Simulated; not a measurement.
# TlF: the cost of one run

Program: an electronic-structure code. Level of theory: DFT PBEsol, scalar-relativistic, plane waves, PAW. These are calculated values, not measurements.

2 further runs of the same task are left out: 2 set aside as unsound or not needed.

**1. The structure to begin with**

Symmetry: Pbcm, No. 57, orthorhombic system. Conventional cell: a = 6.056 Å, b = 5.524 Å, c = 5.038 Å, α = 90.00°, β = 90.00°, γ = 90.00°. Tl (site symmetry m) has 4 F at 2.44 to 2.66 Å as nearest neighbours. F (site symmetry m) has 4 Tl at 2.44 to 2.66 Å as nearest neighbours.

Coordinates:

```
Tl F
1.0
     6.05574    0.00000    0.00000
     0.00000    5.52414    0.00000
     0.00000    0.00000    5.03848
Tl F
4 4
Direct
  0.25764 0.01068 0.25000
  0.74236 0.98932 0.75000
  0.25764 0.48932 0.75000
  0.74236 0.51068 0.25000
  0.85833 0.07573 0.25000
  0.14167 0.92427 0.75000
  0.85833 0.42427 0.75000
  0.14167 0.57573 0.25000
```

This cell was relaxed beforehand with the same method: volume 21.07 Å³/atom, gap on the mesh 2.88 eV.

**2. The bulk's band edges**

input.yaml reads:

```yaml
crystal:
  lattice:
    - [6.0557410297, 0.0, 0.0]
    - [0.0, 5.5241446644, 0.0]
    - [0.0, 0.0, 5.0384799499]
  atoms:
    - { symbol: Tl, position: [0.2576362045, 0.0106799289, 0.25] }
    - { symbol: Tl, position: [0.7423637955, 0.9893200711, 0.75] }
    - { symbol: Tl, position: [0.2576362045, 0.4893200711, 0.75] }
    - { symbol: Tl, position: [0.7423637955, 0.5106799289, 0.25] }
    - { symbol: F, position: [0.8583253717, 0.0757265159, 0.25] }
    - { symbol: F, position: [0.1416746283, 0.9242734841, 0.75] }
    - { symbol: F, position: [0.8583253717, 0.4242734841, 0.75] }
    - { symbol: F, position: [0.1416746283, 0.5757265159, 0.25] }
basis:
  ecutwfc: 420
kpoints:
  mp_grid: { grid: [4, 4, 6] }
  band_path: { path: [VBM, CBM], npoints: 2 }
hamiltonian:
  xc: pbesol
scf:
  occupations: { method: gaussian, width: 0.02 }
output:
  forces: true
  stress: true
  eigenvalues: true
```

Command:

```sh
$ dft run input.yaml --threads 2 --pin off --max-ram 5632MiB --backend cpu --events-out ev --progress --plain --runs-dir out
```

What time and memory should one allow on 2 threads of Arm Neoverse V2, shared host?

About 50 s, with a peak of 0.53 GiB.
